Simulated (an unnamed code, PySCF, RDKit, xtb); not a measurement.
# SnH2O2F2: ranking a sample of isomers, part 2 of 2

A sample of isomers of SnH2O2F2 is drawn. Aim: find which of them has the lowest free energy at 298.15 K, then its properties. The sample is small against all isomers, and the most stable one of this formula need not be in it.

xtb, the unnamed code and PySCF; isolated molecules. Earlier steps stand in the parts before.

## (13) Density, orbitals and dipole (PBE0/def2-TZVPD)

input.yaml reads:

```yaml
crystal:
  periodic: [false, false, false]
  atoms:
    - {symbol: F, position_ang: [3.733005, 1.572725, -2.093016]}
    - {symbol: F, position_ang: [3.147984, 1.743901, 0.890455]}
    - {symbol: O, position_ang: [0.914565, 0.544314, -0.930395]}
    - {symbol: O, position_ang: [1.617983, 3.677480, -1.176772]}
    - {symbol: Sn, position_ang: [2.315723, 1.892453, -0.835277]}
    - {symbol: H, position_ang: [1.062894, -0.158186, -0.283241]}
    - {symbol: H, position_ang: [2.260218, 4.216163, -1.658094]}
basis:
  gaussian:
    orbitals: def2-TZVPD
magnetization:
  spin_polarized: false
hamiltonian:
  xc: {name: PBE0}
output: {forces: true, orbitals: {seedname: orbitals}}
```

Started as:

```
$ dft run input.yaml --threads 2 --pin off --max-ram 5220MiB --events-out events.jsonl --progress --plain --runs-dir runs
```

What it wrote, shortened:

```text
Warning: RAYON_NUM_THREADS=2 ignored (pool sized by the plan → 2); use --threads N
Functional definition: PBE0
  name "PBE0"
[...]
1352 factors; their error is unknown
[...]
mean field -15389.58084041 eV, -565.5566644527 hartree, gradient 5.4e-5 eV, S^2 0.000000; 0 other end points of the search recorded, 0 dependent functions left out
[...]
reference -15389.58089296 eV, -565.5566663838 hartree; 29, 29 occupied and 205, 205 virtual orbitals, 1352 factors
Total energy: -15389.58089296 eV, -565.5566663838 hartree
Atom 0 at     3.733005     1.572725    -2.093016 Å, force    -0.408691     0.092371     0.348793 eV/Å
Atom 1 at     3.147984     1.743901     0.890455 Å, force    -0.245391     0.043773    -0.484850 eV/Å
Atom 2 at     0.914565     0.544314    -0.930395 Å, force     0.423934     0.276115     0.134017 eV/Å
Atom 3 at     1.617983     3.677480    -1.176772 Å, force     0.302038    -0.426959     0.017270 eV/Å
Atom 4 at     2.315723     1.892453    -0.835277 Å, force     0.068917    -0.014336     0.014353 eV/Å
Atom 5 at     1.062894    -0.158186    -0.283241 Å, force    -0.030333     0.114018    -0.107411 eV/Å
Atom 6 at     2.260218     4.216163    -1.658094 Å, force    -0.110473    -0.084983     0.077828 eV/Å
Dipole moment:    -0.107294     0.022558    -0.021958 e Å
```

Run time: 8.4 s. Hardware: 2 threads of Arm Neoverse V1, shared host; peak memory 0.65 GiB.

## (14) Frequencies after a tight-binding relaxation (GFN2-xTB)

start.xyz reads:

```xyz
7
c352b
F      3.733005     1.572725    -2.093016
F      3.147984     1.743901     0.890455
O      0.914565     0.544314    -0.930395
O      1.617983     3.677480    -1.176772
Sn     2.315723     1.892453    -0.835277
H      1.062894    -0.158186    -0.283241
H      2.260218     4.216163    -1.658094
```

Started as:

```
$ xtb start.xyz --gfn 2 --ohess tight
```

What it wrote, shortened:

```text
* xtb version 6.7.1
[...]
          :  # basis functions                  28          :
[...]
          :  # electrons                        32          :
[...]
          :  Hamiltonian                  GFN2-xTB          :
[...]
          :  net charge                          0          :
          :  unpaired electrons                  0          :
[...]
   *** convergence criteria satisfied after 15 iterations ***
[...]
   *** GEOMETRY OPTIMIZATION CONVERGED AFTER 16 ITERATIONS ***
[...]
   *** convergence criteria satisfied after 3 iterations ***
[...]
         ::                     SUMMARY                     ::
         :::::::::::::::::::::::::::::::::::::::::::::::::::::
         :: total energy             -20.753749624307 Eh    ::
         :: gradient norm              0.000099121507 Eh/a0 ::
         :: HOMO-LUMO gap              5.353367961514 eV    ::
         ::.................................................::
         :: SCC energy               -20.798289889167 Eh    ::
         :: -> isotropic ES            0.040581888293 Eh    ::
         :: -> anisotropic ES         -0.003280723527 Eh    ::
         :: -> anisotropic XC         -0.006994636109 Eh    ::
         :: -> dispersion             -0.003408634229 Eh    ::
         :: repulsion energy           0.044540264860 Eh    ::
         :: add. restraining           0.000000000000 Eh    ::
         :: total charge              -0.000000000000 e     ::
         :::::::::::::::::::::::::::::::::::::::::::::::::::::
[...]
        16        2.0000           -0.5075634             -13.8115 (HOMO)
        17                         -0.3108307              -8.4581 (LUMO)
[...]
     #   Z          covCN         q      C6AA      α(0)
     1   9          0.710    -0.263    11.915     4.076
     2   9          0.710    -0.263    11.916     4.076
     3   8          1.582    -0.396    20.820     6.157
     4   8          1.582    -0.396    20.819     6.157
     5  50          3.079     0.609   353.854    36.805
     6   1          0.858     0.355     0.571     1.184
     7   1          0.858     0.355     0.571     1.184
[...]
          | TOTAL ENERGY              -20.753749624307 Eh   |
          | TOTAL ENTHALPY            -20.717607966548 Eh   |
          | TOTAL FREE ENERGY         -20.761050803157 Eh   |
          | GRADIENT NORM               0.000099124789 Eh/α |
[...]
```

## (15) Electronic excitations (TD-PBE0/def2-SVPD)

An in-house driver calls PySCF's response routines at TD-PBE0/def2-SVPD; it has no typed input.

What it wrote:

```text
coarse grid: 33936 points
cycle   1  E = -564.0926611018  dE = -2.247e+01  |g| = 2.356e+00  |ddm| = 1.271e+01
cycle   2  E = -564.4941216776  dE = -4.015e-01  |g| = 1.975e+00  |ddm| = 1.170e+01
cycle   3  E = -565.1132412898  dE = -6.191e-01  |g| = 2.841e-01  |ddm| = 2.944e+00
cycle   4  E = -565.1162750799  dE = -3.034e-03  |g| = 2.494e-01  |ddm| = 4.377e-01
cycle   5  E = -565.1276461445  dE = -1.137e-02  |g| = 3.103e-02  |ddm| = 2.404e-01
cycle   6  E = -565.1278176891  dE = -1.715e-04  |g| = 9.308e-03  |ddm| = 3.352e-02
cycle   7  E = -565.1278337322  dE = -1.604e-05  |g| = 1.135e-03  |ddm| = 1.037e-02
cycle   8  E = -565.1278340193  dE = -2.871e-07  |g| = 1.992e-04  |ddm| = 1.658e-03
final grid: 70416 points
cycle   9  E = -565.1278782001  dE = -1.998e-07  |g| = 3.522e-04  |ddm| = 1.713e-03
cycle  10  E = -565.1278781421  dE =  5.793e-08  |g| = 6.555e-04  |ddm| = 9.701e-04
cycle  11  E = -565.1278782236  dE = -8.145e-08  |g| = 2.973e-05  |ddm| = 6.005e-04
cycle  12  E = -565.1278782237  dE = -1.301e-10  |g| = 1.243e-05  |ddm| = 6.201e-05
converged SCF energy = -565.1278782237

Static polarisability (au): isotropic 43.269, principal 40.020 42.632 47.154

Singlet excitations
state   eV       nm        f      main configurations
  1   5.5826    222.1   0.00989   H->L 0.97
  2   5.6646    218.9   0.02987   H-1->L 0.96
  3   6.7064    184.9   0.12443   H-2->L 0.91
  4   6.9396    178.7   0.12588   H-3->L 0.86
  5   7.0688    175.4   0.03551   H-4->L 0.94
  6   7.1344    173.8   0.01911   H-5->L 0.91
  7   7.4350    166.8   0.00103   H-6->L 0.95
  8   7.7377    160.2   0.00492   H-7->L 0.93

Triplet excitations (Tamm-Dancoff, eV): 5.0833 5.1056 5.6260
```

The roots found:

| excited state | energy (eV) | strength |
| --- | --- | --- |
| 1 | 5.583 | 0.0099 |
| 2 | 5.665 | 0.0299 |
| 3 | 6.706 | 0.1244 |
| 4 | 6.940 | 0.1259 |
| 5 | 7.069 | 0.0355 |
| 6 | 7.134 | 0.0191 |
| 7 | 7.435 | 0.0010 |
| 8 | 7.738 | 0.0049 |

## (16) The cation at the same geometry (PBE0/def2-TZVPD)

input.yaml: that of step 13 with these lines changed.

```diff
@@ -13,6 +13,7 @@
     orbitals: def2-TZVPD
+total_charge: 1
 magnetization:
-  spin_polarized: false
+  spin_polarized: true
+  initial_magnetization: 1
 hamiltonian:
-  xc: {name: PBE0}
-output: {forces: true, orbitals: {seedname: orbitals}}
+  xc: pbe0
```

Started as:

```
$ dft run input.yaml --threads 2 --pin off --max-ram 5220MiB --events-out events.jsonl --progress --plain --runs-dir runs
```

What it wrote:

```text
Warning: RAYON_NUM_THREADS=2 ignored (pool sized by the plan → 2); use --threads N
[... 2 set-up lines as earlier in the session ...]
  parameter a = 0.25
  parameter kappa = 0.804
  parameter beta = 0.06672455060314922
  exchange = (1 - a)*pbe_x(kappa = kappa, mu = beta*pi^2/3) + a*exact_x
  correlation = pbe_c(beta = beta)
1352 factors; their error is unknown
mean field evaluation 1: about -15360.5889 eV, gradient 7.5e1 eV
mean field evaluation 2: about -15307.1160 eV, gradient 1.4e2 eV
mean field evaluation 4: about -15376.6486 eV, gradient 1.2e1 eV
mean field evaluation 8: about -15377.2049 eV, gradient 3.3e-1 eV
mean field evaluation 16: about -15377.2984 eV, gradient 2.1e-2 eV
mean field evaluation 32: about -15377.2984 eV, gradient 8.2e-5 eV
mean field -15377.29844369 eV, -565.1052946984 hartree, gradient 2.0e-5 eV, S^2 0.761210; 6 other end points of the search recorded, 0 dependent functions left out
reference -15377.29849783 eV, -565.1052966880 hartree; 29, 28 occupied and 205, 206 virtual orbitals, 1352 factors
Total energy: -15377.29849783 eV, -565.1052966880 hartree
```

Wall time 46 s (2 threads of Arm Neoverse V1, shared host); peak memory 1.1 GiB.

Difference from the parent: 12.28 eV.

## (17) The anion at the same geometry (PBE0/def2-TZVPD)

input.yaml: that of step 16 with these lines changed.

```diff
@@ -1 +1,3 @@
+basis:
+  gaussian: {orbitals: def2-TZVPD}
 crystal:
@@ -10,10 +12,5 @@
     - {symbol: H, position_ang: [2.260218, 4.216163, -1.658094]}
-basis:
-  gaussian:
-    orbitals: def2-TZVPD
-total_charge: 1
-magnetization:
-  spin_polarized: true
-  initial_magnetization: 1
-hamiltonian:
-  xc: pbe0
+total_charge: -1
+magnetization: {spin_polarized: true, initial_magnetization: 1}
+hamiltonian: {xc: {name: PBE0}}
+scf: {lower_state_search: "off"}
```

Started as:

```
$ dft run input.yaml --threads 2 --pin off --max-ram 5220MiB --events-out events.jsonl --progress --plain --runs-dir runs
```

What it wrote, shortened:

```text
Warning: RAYON_NUM_THREADS=2 ignored (pool sized by the plan → 2); use --threads N
[... 2 set-up lines as earlier in the session ...]
[...]
1352 factors; their error is unknown
[...]
mean field -15390.60618129 eV, -565.5943450350 hartree, gradient 4.6e-6 eV, S^2 0.751642; 0 other end points of the search recorded, 0 dependent functions left out
reference -15390.60622389 eV, -565.5943466002 hartree; 30, 29 occupied and 204, 205 virtual orbitals, 1352 factors
Total energy: -15390.60622389 eV, -565.5943466002 hartree
Checks for a lower state left out: stability, starts, cluster_reference, orbital_swaps, neighbouring_geometries, increment
```

Wall time 8.1 s (2 threads of Arm Neoverse V1, shared host); peak memory 0.72 GiB.

Parent less the species with the added electron: 1.03 eV.

## (18) The triplet at the same geometry (PBE0/def2-TZVPD)

input.yaml: that of step 17 with these lines changed.

```diff
@@ -1,3 +1 @@
-basis:
-  gaussian: {orbitals: def2-TZVPD}
 crystal:
@@ -12,5 +10,5 @@
     - {symbol: H, position_ang: [2.260218, 4.216163, -1.658094]}
-total_charge: -1
-magnetization: {spin_polarized: true, initial_magnetization: 1}
-hamiltonian: {xc: {name: PBE0}}
-scf: {lower_state_search: "off"}
+basis:
+  gaussian: {orbitals: def2-TZVPD}
+hamiltonian: {xc: pbe0}
+magnetization: {spin_polarized: true, initial_magnetization: 2}
```

Started as:

```
$ dft run input.yaml --threads 2 --pin off --max-ram 5220MiB --events-out events.jsonl --progress --plain --runs-dir runs
```

What it wrote, shortened:

```text
Warning: RAYON_NUM_THREADS=2 ignored (pool sized by the plan → 2); use --threads N
[... 7 set-up lines as earlier in the session ...]
1352 factors; their error is unknown
mean field evaluation 1: about -15375.2630 eV, gradient 5.4e1 eV
mean field evaluation 2: about -15344.8926 eV, gradient 1.0e2 eV
mean field evaluation 4: about -15383.4896 eV, gradient 1.4e1 eV
mean field evaluation 8: about -15384.2418 eV, gradient 5.9e-1 eV
mean field evaluation 16: about -15384.3472 eV, gradient 3.1e-2 eV
mean field evaluation 32: about -15384.3473 eV, gradient 8.7e-4 eV
mean field -15384.34725399 eV, -565.3643336989 hartree, gradient 1.5e-5 eV, S^2 2.010733; 6 other end points of the search recorded, 0 dependent functions left out
reference -15384.34731404 eV, -565.3643359059 hartree; 30, 28 occupied and 204, 206 virtual orbitals, 1352 factors
Total energy: -15384.34731404 eV, -565.3643359059 hartree
```

Run time: 47 s. Hardware: 2 threads of Arm Neoverse V1, shared host; peak memory 1.1 GiB.

It lies 5.23 eV above the singlet.

## (19) What came out

The summary covers parts 1 to 2.

```
                                                   quantity                                                                  value
                                     lowest structure found                                    [OH][Sn]([OH])([F])[F], singlet, C2
                                              next finalist            [OH].[OH][Sn]([F])[F] ‡, triplet, 80.6 kcal/mol higher in G
                  share at equilibrium, among the finalists                                                                100.0 %
                                                     funnel  2 starts, 1 minima at GFN2-xTB, 2 screening runs, 2 relaxed, 2 ranked
harmonic wavenumbers, lowest and highest (PBE0-D4/def2-SVP)                                                       95 and 3872 cm⁻¹
                        rotational constants, same geometry                                         0.09695, 0.09243, 0.08839 cm⁻¹
                            dipole moment (PBE0/def2-TZVPD)                                                                 0.54 D
                              HOMO energy (PBE0/def2-TZVPD)                                                              -10.10 eV
                              LUMO energy (PBE0/def2-TZVPD)                                                               -2.87 eV
                            HOMO–LUMO gap (PBE0/def2-TZVPD)                                                                7.23 eV
                      lowest excitation (TD-PBE0/def2-SVPD)                                                    5.58 eV (f = 0.010)
               strongest of the states computed, same level                                                    6.94 eV (f = 0.126)
        lowest triplet excitation, same level, Tamm-Dancoff                                                                5.08 eV
                                 vertical ionisation energy                                                               12.28 eV
                                 vertical electron affinity                                                                1.03 eV
                              vertical triplet less singlet                                                               +5.23 eV
```

What this shows: The lowest structure found is `[OH][Sn]([OH])([F])[F]`. Among the finalists first place is clear (80.6 kcal/mol); structures outside the list aren't covered. Spin-orbit coupling, which matters for elements this heavy, is left out. The search is not exhaustive (a finite list of starts, one conformer a finalist), so a lower isomer can't be ruled out. Only 1 drawn pattern was tried, so whole families of isomers are missing, and the result ranks this sample alone. The lowest isomer need not be the one that is made and kept in a bottle, which depends on barriers.

‡ marks the bonded skeleton alone, with all bonds drawn single: no Lewis structure was assigned that passes a check against the bond lengths.
